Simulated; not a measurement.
# YPb3: the cost of one run

Computed with an electronic-structure code (DFT PBEsol, scalar-relativistic, plane waves, PAW, unless a step's input says otherwise).

1 further run of the same task is left out (set aside as unsound or not needed).

### Step 1. The starting structure

The structure is cubic, space group Pm-3m (No. 221). The conventional cell has a = 4.823 Å, b = 4.823 Å, c = 4.823 Å, α = 90.00°, β = 90.00°, γ = 90.00°. Y (site symmetry m-3m) has 12 Pb at 3.41 Å as nearest neighbours. Around Pb (site symmetry 4/mmm) lie 8 Pb at 3.41 Å and 4 Y at 3.41 Å.

As a file:

```cif
data_structure
_symmetry_space_group_name_H-M 'P 1'
_symmetry_Int_Tables_number 1
_cell_length_a 4.8230
_cell_length_b 4.8230
_cell_length_c 4.8230
_cell_angle_alpha 90.000
_cell_angle_beta 90.000
_cell_angle_gamma 90.000
_cell_volume 112.19
loop_
_atom_site_label
_atom_site_type_symbol
_atom_site_fract_x
_atom_site_fract_y
_atom_site_fract_z
_atom_site_occupancy
Y1 Y 0.00000 0.00000 0.00000 1
Pb1 Pb 0.00000 0.50000 0.50000 1
Pb2 Pb 0.50000 0.00000 0.50000 1
Pb3 Pb 0.50000 0.50000 0.00000 1
```

The structure comes from the Crystallography Open Database.

### Step 2. A random distortion, cell strained

What differs from the listed cell: strain xx, yy, zz, yz, xz, xy = +1.6, +1.3, +1.6, +0.0, +0.5, +0.5 %; atoms moved by 0.10 Å root mean square, at most 0.13 Å.

input.yaml

```yaml
crystal:
  lattice:
    - [4.89809411, 0.02247518, 0.024115]
    - [0.02247518, 4.88362511, -0.00120575]
    - [0.024115, -0.00120575, 4.90074676]
  atoms:
    - { symbol: "Y", position: [0.013394153, 0.0125357661, 0.0109516898] }
    - { symbol: Pb, position: [-0.0066991499, 0.4973128758, 0.5102799088] }
    - { symbol: Pb, position: [0.4835786855, -0.0199398714, 0.4922309766] }
    - { symbol: Pb, position: [0.5097283848, 0.5100912295, -0.0134625752] }
basis:
  ecutwfc: 420
kpoints:
  mp_grid: { grid: [8, 8, 8] }
hamiltonian:
  xc: pbesol
scf:
  occupations: { method: gaussian, width: 0.1 }
output:
  forces: true
  stress: true
  eigenvalues: true
```

Run with:

```sh
dft run input.yaml --threads 1 --pin off --max-ram 1331MiB --backend cpu --events-out ev --progress --plain --runs-dir out
```

Q: Estimate wall time and peak memory on 1 thread of an Arm CPU, shared host.

About 81 s, with a peak of 0.87 GiB.
